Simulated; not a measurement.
# Dy2BiP3: what a guessed cell relaxes into, part 3 of 4

Aim: relax a trial structure of Dy2BiP3 and see where it ends.

DFT PBE, scalar-relativistic, plane waves, PAW; 4f electrons in the core of a trivalent norm-conserving potential. Earlier steps stand in the parts before.

## Step 4: Coarse relaxation, continued

The end of the coarse run is made exact in the group found at a tolerance of 0.06 Å and reduced to its primitive cell.

Input file input.yaml:

```yaml
crystal:
  lattice:
    - [9.5519818388, 0.0, 0.0]
    - [-4.7759909194, 8.2722589289, 0.0]
    - [0.0, 0.0, 2.8148323496]
  atoms:
    - { symbol: Dy, position: [0.3333333333, 0.6666666667, 0.5] }
    - { symbol: Dy, position: [0.6666666667, 0.3333333333, 0.5] }
    - { symbol: Bi, position: [0.0, 0.0, 0.0] }
    - { symbol: P, position: [0.5, 0.0, 0.5] }
    - { symbol: P, position: [0.0, 0.5, 0.5] }
    - { symbol: P, position: [0.5, 0.5, 0.5] }
basis:
  ecutwfc: 630
kpoints:
  mp_grid: { grid: [3, 3, 6] }
hamiltonian:
  xc: pbe
  pseudopotentials:
    kind: paw
    paw: { Dy: "pseudopotentials/pbe/nc/lanthanide_3plus/Dy.nc.paw" }
scf:
  occupations: { method: gaussian, width: 0.1 }
  lower_state_search: "off"
output:
  forces: true
  stress: true
  eigenvalues: true
relax:
  adjacent_minimum: "off"
  f_tol: 0.04
  max_steps: 70
  cell: { stress_tol: 0.4 }
```

Launch:

```
$ dft run input.yaml --threads 1 --pin off --max-ram 2560MiB --backend cpu --events-out ev --progress --plain --runs-dir out
```

Log:

```text
Warning: RAYON_NUM_THREADS=1 ignored (pool sized by the plan → 1); use --threads N
Dy: read from a norm-conserving record beside PAW files; such a site has no one-centre terms, and under a hybrid no exact exchange with its core (scaled_semilocal), whatever hamiltonian.pseudopotentials.frozen_core_exchange says
Engine: dft, x86_64-unknown-linux-gnu
Pseudopotentials: kind: paw
Pseudopotential: Dy, nc, valence charge 11, recommended cutoff 625.861884 eV (normal), <dir>
Pseudopotential: Bi, paw, valence charge 15, recommended cutoff 420 eV (normal), Bi.paw
Pseudopotential: P, paw, valence charge 5, recommended cutoff 420 eV (normal), P.paw
Functional definition: PBE
  parameter kappa = 0.804
  parameter beta = 0.06672455060314922
  exchange = pbe_x(kappa = kappa, mu = beta*pi^2/3)
  correlation = pbe_c(beta = beta)
Crystal: 6 atoms, lattice volume = 222.418 Å³
Basis set: ecut = 630 eV, 8033 PW (Γ), exchange–correlation on 160×160×48 points (8 copies of the dense FFT grid, shifted against one another)
Bands: 32, of which v1, the nominal top of the filled ones, is band 26 counted from 1 (25 counted from 0)
Symmetry: 24 space group operations
Space group: P6/mmm (ITA 191), of the structure as read, at distance tolerance 6.1e-5 Å
k-points: 12 of 54
Non-local potential: Dy, projectors of the file, l = 0: 2, l = 1: 2, l = 2: 2, l = 3: 1
Non-local potential: Bi, projectors of the file, l = 0: 2, l = 1: 2, l = 2: 2, l = 3: 2
Non-local potential: P, projectors of the file, l = 0: 2, l = 1: 2, l = 2: 2
PAW form: soft (Blöchl's): semilocal exchange-correlation on the pseudo side does not see the compensation charge
PAW one-centre angular grid: Bi, 590 points (default); XC on 64 Gauss nodes
PAW one-centre angular grid: P, 110 points (default); XC on 64 Gauss nodes
Initial density: superposition of atomic densities (chi_scale 0.1, normalization cell), built separately for each of the 2 bonded fragments (scf.initial_density.interfragment_charge_transfer: auto; true builds it for the cell as a whole; a typed value also counts as a typed key of the start: scf.initial_density.chi_scale says what that changes, if anything)
Initial wavefunctions: pseudopotential atomic-orbital guess
Functional: x = pbe(κ = 0.804, μ = 0.2195149727645171), c = pbe(β = 0.06672455060314922)
SCF iter   1: F=—  HF=-17027.150517 eV  |F-HF|=—  |Δ(HF+E_count)|=         —  Δρ=5.47e-2  dr2=4.39e1  ethr=3.10e-3  ⟨swp⟩=8.3  Hψ=2071  notcnv=0
preconditioner: auto → Kerker (q_TF=auto, 2.141 Å⁻¹)  [metal: Δε(μ)=0.052 eV  Ē_g=5.346 eV  σ=0.100 eV  W_gap=0.29  n_scr=30 (ndim 8)  ℏωp=12.7 eV  f_vac=0.000  D(μ)=4.38/eV (n_scr^D=18)]
SCF iter   2: F=—  HF=-17023.433847 eV  |F-HF|=—  |Δ(HF+E_count)|=    3.72e0  Δρ=1.71e-2  dr2=1.14e0  ethr=3.10e-3  ⟨swp⟩=4.8  Hψ=933  notcnv=0  defer=9
preconditioner: auto → Resta (q_TF=auto, 2.141 Å⁻¹)  ε∞=6.3  [insulator: Δε(μ)=0.136 eV  Ē_g=5.537 eV  σ=0.100 eV  W_gap=0.53  n_scr=30 (ndim 8)  ℏωp=12.7 eV  f_vac=0.000  D(μ)=2.80/eV (n_scr^D=12)  ε∞_Penn≈6.3]
SCF iter   3: F=—  HF=-17023.177065 eV  |F-HF|=—  |Δ(HF+E_count)|=   2.57e-1  Δρ=1.04e-2  dr2=4.39e-1  ethr=2.19e-3  ⟨swp⟩=2.2  Hψ=502  notcnv=0  defer=9
SCF iter   4: F=—  HF=-17023.267354 eV  |F-HF|=—  |Δ(HF+E_count)|=   9.03e-2  Δρ=1.51e-2  dr2=3.90e0  ethr=8.44e-4  ⟨swp⟩=3.6  Hψ=714  notcnv=0  defer=10  recentre
SCF iter   5: F=—  HF=-17023.111771 eV  |F-HF|=—  |Δ(HF+E_count)|=   1.56e-1  Δρ=4.03e-3  dr2=1.43e-1  ethr=8.44e-4  ⟨swp⟩=2.9  Hψ=695  notcnv=0  defer=10
SCF iter   6: F=—  HF=-17023.100848 eV  |F-HF|=—  |Δ(HF+E_count)|=   1.09e-2  Δρ=1.80e-3  dr2=3.39e-2  ethr=2.76e-4  ⟨swp⟩=2.1  Hψ=474  notcnv=0  defer=9
SCF iter   7: F=—  HF=-17023.098613 eV  |F-HF|=—  |Δ(HF+E_count)|=   2.23e-3  Δρ=7.33e-4  dr2=9.13e-3  ethr=6.53e-5  ⟨swp⟩=2.2  Hψ=529  notcnv=0  defer=9
SCF iter   8: F=—  HF=-17023.098059 eV  |F-HF|=—  |Δ(HF+E_count)|=   5.55e-4  Δρ=1.82e-4  dr2=1.70e-4  ethr=1.76e-5  ⟨swp⟩=2.4  Hψ=560  notcnv=0  defer=9
SCF iter   9: F=—  HF=-17023.098059 eV  |F-HF|=—  |Δ(HF+E_count)|=   4.76e-7  Δρ=7.80e-5  dr2=4.80e-5  ethr=3.27e-7  ⟨swp⟩=2.6  Hψ=693  notcnv=0  defer=9
SCF iter  10: F=—  HF=-17023.098168 eV  |F-HF|=—  |Δ(HF+E_count)|=   1.08e-4  Δρ=9.29e-5  dr2=1.36e-4  ethr=9.24e-8  ⟨swp⟩=1.9  Hψ=533  notcnv=0  defer=9
SCF iter  11: F=—  HF=-17023.098163 eV  |F-HF|=—  |Δ(HF+E_count)|=   4.16e-6  Δρ=4.39e-5  dr2=2.41e-5  ethr=9.24e-8  ⟨swp⟩=1.6  Hψ=421  notcnv=0  defer=9
SCF iter  12: F=—  HF=-17023.098162 eV  |F-HF|=—  |Δ(HF+E_count)|=   1.56e-6  Δρ=9.66e-6  dr2=4.70e-7  ethr=4.63e-8  ⟨swp⟩=1.6  Hψ=437  notcnv=0  defer=9
SCF iter  13: F=-17023.098162 eV  HF=-17023.098162 eV  |F-HF|=2.41e-8  |Δ(HF+E_count)|=   2.16e-8  Δρ=2.90e-6  dr2=5.00e-8  ethr=1.92e-10  ⟨swp⟩=17.2  Hψ=2443  notcnv=0
SCF 1 converged in 13 iterations: F = -17023.098162 eV  dr2 = 5.00e-8
relax step   1: F+E_penalty+E_count = -17023.09816180 eV  Δ(F+E_penalty+E_count) = +0.000e0 eV  max|allowed force component| = 9.541e-18 eV/Å  Δτ_max = 0.0000 Å  P = -1.744 GPa  Ω = 222.418 Å³  (13 SCF iters, dr2 threshold 1.00e-7 eV, accepted)
Crystal: 6 atoms, lattice volume = 205.250 Å³
Basis set: ecut = 630 eV, 7373 PW (Γ), exchange–correlation on 160×160×48 points (8 copies of the dense FFT grid, shifted against one another)
Initial density: handed on by an earlier stage of this run
Initial wavefunctions: those handed on with the density
SCF iter   1: F=—  HF=-17023.504113 eV  |F-HF|=—  |Δ(HF+E_count)|=         —  Δρ=1.79e-2  dr2=6.24e0  ethr=3.10e-3  ⟨swp⟩=11.4  Hψ=2291  notcnv=0
preconditioner: auto → Kerker (q_TF=auto, 2.170 Å⁻¹)  [metal: Δε(μ)=0.059 eV  Ē_g=5.528 eV  σ=0.100 eV  W_gap=0.30  n_scr=30 (ndim 8)  ℏωp=13.2 eV  f_vac=0.000  D(μ)=8.86/eV (n_scr^D=80)]
SCF iter   2: F=—  HF=-17023.287803 eV  |F-HF|=—  |Δ(HF+E_count)|=   2.16e-1  Δρ=6.59e-3  dr2=1.66e-1  ethr=3.10e-3  ⟨swp⟩=1.5  Hψ=502  notcnv=0  defer=2
SCF iter   3: F=—  HF=-17023.254454 eV  |F-HF|=—  |Δ(HF+E_count)|=   3.33e-2  Δρ=4.01e-3  dr2=6.70e-2  ethr=3.18e-4  ⟨swp⟩=2.2  Hψ=669  notcnv=0  defer=7
SCF iter   4: F=—  HF=-17023.236856 eV  |F-HF|=—  |Δ(HF+E_count)|=   1.76e-2  Δρ=8.51e-4  dr2=9.14e-3  ethr=1.29e-4  ⟨swp⟩=2.2  Hψ=607  notcnv=0  defer=7
SCF iter   5: F=—  HF=-17023.237350 eV  |F-HF|=—  |Δ(HF+E_count)|=   4.94e-4  Δρ=3.94e-4  dr2=7.47e-4  ethr=1.76e-5  ⟨swp⟩=2.4  Hψ=606  notcnv=0  defer=7
SCF iter   6: F=—  HF=-17023.237614 eV  |F-HF|=—  |Δ(HF+E_count)|=   2.64e-4  Δρ=2.51e-4  dr2=3.48e-4  ethr=1.44e-6  ⟨swp⟩=3.0  Hψ=680  notcnv=0  defer=7
SCF iter   7: F=—  HF=-17023.237705 eV  |F-HF|=—  |Δ(HF+E_count)|=   9.10e-5  Δρ=9.71e-5  dr2=3.02e-5  ethr=6.70e-7  ⟨swp⟩=2.2  Hψ=527  notcnv=0  defer=7
SCF iter   8: F=—  HF=-17023.237709 eV  |F-HF|=—  |Δ(HF+E_count)|=   4.05e-6  Δρ=4.72e-5  dr2=6.23e-6  ethr=5.81e-8  ⟨swp⟩=3.3  Hψ=814  notcnv=0  defer=7
SCF iter   9: F=-17023.237707 eV  HF=-17023.237708 eV  |F-HF|=3.43e-7  |Δ(HF+E_count)|=   1.30e-6  Δρ=9.88e-6  dr2=5.69e-7  ethr=1.15e-9  ⟨swp⟩=12.8  Hψ=2586  notcnv=0
the search or the solves at the SCF's close seem to have found levels that the self-consistency loop had missed (the run counts 5). By its estimate they hold under 1e-12 electrons; where the run keeps them, the occupations were computed again with them
SCF 2 converged in 9 iterations: F = -17023.237707 eV  dr2 = 5.69e-7
relax step   2: F+E_penalty+E_count = -17023.23770743 eV  Δ(F+E_penalty+E_count) = -1.395e-1 eV  max|allowed force component| = 2.747e-18 eV/Å  Δτ_max = 0.0000 Å  P = +1.428 GPa  Ω = 205.250 Å³  energy of the carried Pulay correction = +3.417e-3 eV  (9 SCF iters, dr2 threshold 6.00e-7 eV, accepted)
Crystal: 6 atoms, lattice volume = 213.380 Å³
Basis set: ecut = 630 eV, 7625 PW (Γ), exchange–correlation on 160×160×48 points (8 copies of the dense FFT grid, shifted against one another)
iter 1 solved again at ethr=5.41e-4 eV; its pass at ethr=3.10e-3 eV (dr2=2.81e-1 eV) is discarded
SCF iter   1: F=—  HF=-17023.323993 eV  |F-HF|=—  |Δ(HF+E_count)|=         —  Δρ=3.83e-3  dr2=2.80e-1  ethr=5.41e-4  ⟨swp⟩=1.9  Hψ=2582  notcnv=0
preconditioner: auto → LDOS  [metal: Δε(μ)=0.104 eV  Ē_g=5.478 eV  σ=0.100 eV  W_gap=0.44  n_scr=30 (ndim 8)  ℏωp=13.0 eV  f_vac=0.037  D(μ)=3.41/eV (n_scr^D=18)  β→1.0]
SCF iter   2: F=—  HF=-17023.538597 eV  |F-HF|=—  |Δ(HF+E_count)|=   2.15e-1  Δρ=1.92e-2  dr2=7.05e0  ethr=5.39e-4  ⟨swp⟩=3.5  Hψ=719  notcnv=0  recentre
SCF iter   3: F=—  HF=-17023.308178 eV  |F-HF|=—  |Δ(HF+E_count)|=   2.30e-1  Δρ=3.12e-3  dr2=2.12e-1  ethr=5.39e-4  ⟨swp⟩=3.0  Hψ=686  notcnv=0  defer=5
SCF iter   4: F=—  HF=-17023.288752 eV  |F-HF|=—  |Δ(HF+E_count)|=   1.94e-2  Δρ=1.89e-3  dr2=7.27e-2  ethr=4.08e-4  ⟨swp⟩=1.7  Hψ=431  notcnv=0  defer=5
SCF iter   5: F=—  HF=-17023.281238 eV  |F-HF|=—  |Δ(HF+E_count)|=   7.51e-3  Δρ=8.41e-4  dr2=1.31e-2  ethr=1.40e-4  ⟨swp⟩=1.8  Hψ=515  notcnv=0  defer=5
SCF iter   6: F=—  HF=-17023.280495 eV  |F-HF|=—  |Δ(HF+E_count)|=   7.43e-4  Δρ=3.41e-4  dr2=4.49e-4  ethr=2.52e-5  ⟨swp⟩=1.7  Hψ=542  notcnv=0  defer=2
SCF iter   7: F=—  HF=-17023.280728 eV  |F-HF|=—  |Δ(HF+E_count)|=   2.32e-4  Δρ=2.81e-4  dr2=4.89e-4  ethr=8.64e-7  ⟨swp⟩=2.7  Hψ=629  notcnv=0  defer=2
SCF iter   8: F=—  HF=-17023.280700 eV  |F-HF|=—  |Δ(HF+E_count)|=   2.73e-5  Δρ=1.50e-4  dr2=3.25e-4  ethr=8.64e-7  ⟨swp⟩=1.8  Hψ=450  notcnv=0  defer=2
SCF iter   9: F=—  HF=-17023.280688 eV  |F-HF|=—  |Δ(HF+E_count)|=   1.25e-5  Δρ=9.23e-5  dr2=1.17e-4  ethr=6.25e-7  ⟨swp⟩=1.6  Hψ=410  notcnv=0  defer=2
SCF iter  10: F=—  HF=-17023.280682 eV  |F-HF|=—  |Δ(HF+E_count)|=   5.73e-6  Δρ=5.54e-5  dr2=5.78e-5  ethr=2.24e-7  ⟨swp⟩=2.1  Hψ=523  notcnv=0  defer=2
SCF iter  11: F=-17023.280678 eV  HF=-17023.280678 eV  |F-HF|=1.23e-8  |Δ(HF+E_count)|=   3.76e-6  Δρ=7.58e-6  dr2=1.10e-7  ethr=1.15e-9  ⟨swp⟩=12.7  Hψ=2362  notcnv=0
SCF 3 converged in 11 iterations: F = -17023.280678 eV  dr2 = 1.10e-7
relax step   3: F+E_penalty+E_count = -17023.28067846 eV  Δ(F+E_penalty+E_count) = -4.297e-2 eV  max|allowed force component| = 5.782e-18 eV/Å  Δτ_max = 0.0000 Å  P = -0.205 GPa  Ω = 213.380 Å³  energy of the carried Pulay correction = +1.805e-3 eV  (11 SCF iters, dr2 threshold 6.00e-7 eV, accepted)
Initial wavefunctions: pseudopotential atomic-orbital guess (no wavefunctions were taken with the density)
iter 1 solved again at ethr=7.34e-8 eV; its pass at ethr=3.10e-3 eV (dr2=3.82e-5 eV) is discarded
SCF iter   1: F=—  HF=-17023.279247 eV  |F-HF|=—  |Δ(HF+E_count)|=         —  Δρ=8.49e-5  dr2=8.47e-7  ethr=7.34e-8  ⟨swp⟩=6.4  Hψ=3765  notcnv=0
preconditioner: auto → LDOS  [metal: Δε(μ)=0.070 eV  Ē_g=5.450 eV  σ=0.100 eV  W_gap=0.35  n_scr=30 (ndim 8)  ℏωp=13.0 eV  f_vac=0.029  D(μ)=6.30/eV (n_scr^D=32)  β→1.0]
SCF iter   2: F=—  HF=-17023.279704 eV  |F-HF|=—  |Δ(HF+E_count)|=   4.58e-4  Δρ=5.67e-6  dr2=5.63e-8  ethr=1.63e-9  ⟨swp⟩=3.0  Hψ=834  notcnv=0
SCF iter   3: F=—  HF=-17023.279704 eV  |F-HF|=—  |Δ(HF+E_count)|=   2.10e-8  Δρ=2.55e-6  dr2=1.97e-8  ethr=7.38e-12  ⟨swp⟩=13.8  Hψ=2566  notcnv=0
SCF iter   4: F=-17023.279704 eV  HF=-17023.279704 eV  |F-HF|=1.21e-9  |Δ(HF+E_count)|=   5.46e-9  Δρ=1.21e-6  dr2=3.52e-9  ethr=7.38e-12  ⟨swp⟩=4.9  Hψ=1849  notcnv=0
SCF 4 converged in 4 iterations: F = -17023.279704 eV  dr2 = 3.52e-9
relax step   4: F+E_penalty+E_count = -17023.27970427 eV  Δ(F+E_penalty+E_count) = +9.742e-4 eV  max|allowed force component| = 6.120e-18 eV/Å  Δτ_max = 0.0000 Å  P = -0.216 GPa  Ω = 213.380 Å³  stress off target by 2.83e-1 GPa  SCF on the basis re-selected at this cell (its energy is not comparable with the rows above)  (4 SCF iters)
basis re-selected at this cell: Δ(F+E_penalty+E_count) = +9.742e-4 eV, ΔP = -0.011 GPa vs the last step (what re-selecting the basis moved, of the pressure what is left beyond the Pulay correction that the steps carried, after the strain that the cell walked since its last selection, with what the two solves' SCF thresholds leave and, on support functions, any second-order correction that the steps lacked; it is no measure of the basis error at this ecutwfc). This SCF's stress stands 2.83e-1 GPa from its target on what of the cell is left free (relax.cell.stress_tol is 4.00e-1 GPa) and its largest allowed force component is 6.12e-18 eV/Å (relax.f_tol is 4.00e-2 eV/Å): within both
SCF converged after 4 iterations
Free energy (F): -17023.279704 eV
Harris-Foulkes:  -17023.279704 eV  (|F-HF|=1.21e-9)
Internal energy: -17023.248200 eV  (E = F + TS)
E sigma→0 (E₀):  -17023.263952 eV
Entropy (-TS):   -0.031504 eV (-5.251 meV/atom)
Fermi energy:    4.775970 eV
--- Per-component energies (eV) ---
  E_band       = -542.969987
  E_kinetic    = 1084.245032
  E_local      = -4042.744243  (includes V_loc(G=0)·N_el)
  E_nonlocal   = 708.645444
  E_hartree    = 1368.411218
  E_xc         = -926.553880
  E_vxc        = -721.866348  (∫ρ·V_xc dr)
  E_paw        = -12370.675667  (= ΣΔE_a)
  E_vpaw       = -308.070542  (= ΣTr[D̂ρ^β])
  E_aug_tail   = -0.000079  (compensation charges beyond the density's cutoff)
  E_ewald      = -2844.576026
  E_smearing   = -0.031504  (= −TS)
  E_closure    = 0.000000  (closes the sum)
  Σ components = -17023.279704   (vs F -17023.279704, Δ=0.00e0)
--- Forces (eV/Å), atoms counted from 1 ---
  atom   1  Dy     0.00000000    -0.00000000     0.00000000
  atom   2  Dy    -0.00000000     0.00000000    -0.00000000
  atom   3  Bi     0.00000000     0.00000000     0.00000000
  atom   4  P      0.00000000     0.00000000     0.00000000
  atom   5  P     -0.00000000     0.00000000     0.00000000
  atom   6  P      0.00000000    -0.00000000     0.00000000
  max |Σ_I F_I| component: 1.45e-18 eV/Å
--- Stress (GPa, compression-positive) ---
       -0.283493       0.000000       0.000000
       -0.000000      -0.283493      -0.000000
        0.000000      -0.000000      -0.082374
  P = ⅓ Tr σ = -0.2165 GPa (-2.165 kbar)
--- Band table (eV; the first three rows and the last of 12) ---
  k-point 0: bands = ["-42.6367", "-42.6365", "-18.4414", "-18.4414", "-18.4232", "-18.4232", "-17.6549", "-17.6387", "-17.6385", "-17.2899", "-17.2899", "-17.0344", "-17.0344", "-6.3980", "-5.6317", "-5.1999", "-5.1999", "0.7945", "2.1847", "2.1847", "2.6713", "2.6713", "3.3798", "3.7109", "3.7417", "4.2877", "4.2877", "6.2687", "6.2687", "7.6677", "8.5788", "8.5788"]
  k-point 1: bands = ["-42.5808", "-42.5806", "-18.3709", "-18.3709", "-18.3542", "-18.3542", "-18.2252", "-18.2245", "-17.4448", "-17.2815", "-17.2815", "-17.1125", "-17.1125", "-5.8871", "-5.2147", "-4.8106", "-4.8106", "1.2970", "2.5439", "2.5439", "2.9963", "2.9963", "4.1006", "4.7828", "4.7828", "4.7995", "5.2292", "5.6989", "5.6989", "6.8612", "6.9163", "6.9163"]
  k-point 2: bands = ["-42.4667", "-42.4665", "-19.2646", "-19.2635", "-18.2258", "-18.2258", "-18.2119", "-18.2119", "-17.2649", "-17.2649", "-17.2648", "-17.2648", "-17.0195", "-4.3593", "-4.0987", "-3.7465", "-3.7465", "2.3449", "2.5594", "2.5594", "2.9145", "3.3552", "3.3552", "3.8896", "3.8896", "4.6162", "5.0201", "5.8970", "5.8970", "6.1551", "6.1551", "7.0312"]
  k-point 11: bands = ["-42.4084", "-42.4084", "-19.7332", "-19.7332", "-18.1513", "-18.1448", "-18.1448", "-18.1383", "-17.3394", "-17.3394", "-17.2564", "-17.2564", "-16.8049", "-3.0515", "-3.0515", "-2.8400", "-2.7622", "0.8803", "1.0521", "1.0521", "1.6748", "3.5704", "3.5704", "4.1719", "4.4107", "4.8478", "5.1313", "5.1313", "5.2299", "5.2299", "6.2160", "7.0215"]
--- Relaxed structure (3 steps of the walk, 3 accepted, 1 SCFs on fresh bases) ---
  F+E_penalty+E_count = -17023.27970427 eV   max|allowed force component| = 6.120e-18 eV/Å   (the final SCF, on the basis selected at the relaxed cell)
  cell:  # Å, volume = 213.3803 Å³
    - [9.268743445546608, -1.1335500345962215e-32, 0.0]
    - [-4.634371722773304, 8.02696728500387, 0.0]
    - [0.0, 0.0, 2.8680182448720037]
  atoms:
    - { symbol: Dy, position: [0.33333333333333326, 0.6666666666666666, 0.5] }
    - { symbol: Dy, position: [0.6666666666666666, 0.3333333333333333, 0.5] }
    - { symbol: Bi, position: [-2.7155450786836904e-35, -2.182667803780164e-35, 0.0] }
    - { symbol: P, position: [0.49999999999999994, -4.21982442064165e-35, 0.5] }
    - { symbol: P, position: [2.7755575615628914e-17, 0.5, 0.5] }
    - { symbol: P, position: [0.5, 0.5, 0.5] }
```

Run time: 2.2 min. Hardware: 1 thread of Intel Xeon at 2.50GHz (Skylake/Cascade Lake), shared host; peak memory 0.6 GiB.

Relaxation path:

```
step  E - E(step 1) (eV/cell)  largest force component (eV/Å)  pressure (GPa)  volume (Å³)
   1                   0.0000                          0.0000           -1.74       222.42
   2                  -0.1395                          0.0000            1.43       205.25
   3                  -0.1825                          0.0000           -0.21       213.38
   4                  -0.1815                          0.0000           -0.22       213.38
```

Step 1 is the start. Step 4 repeats the geometry before it on a plane-wave basis chosen anew for that cell, so its energy need not be comparable with the rows above.

|  | before | after | change |
| --- | --- | --- | --- |
| a (Å) | 9.552 | 9.269 | -3.0 % |
| b (Å) | 9.552 | 9.269 | -3.0 % |
| c (Å) | 2.815 | 2.868 | +1.9 % |
| volume (Å³/atom) | 37.07 | 35.56 | -4.1 % |
| shortest distance (Å) | 2.757 | 2.676 | -3.0 % |
| space group (0.01 Å) | P6/mmm | P6/mmm | same |

Forces and stress were held to the start's 24 operations: a distortion of lower symmetry was not tested.

(Part 3 of 4 ends here.)
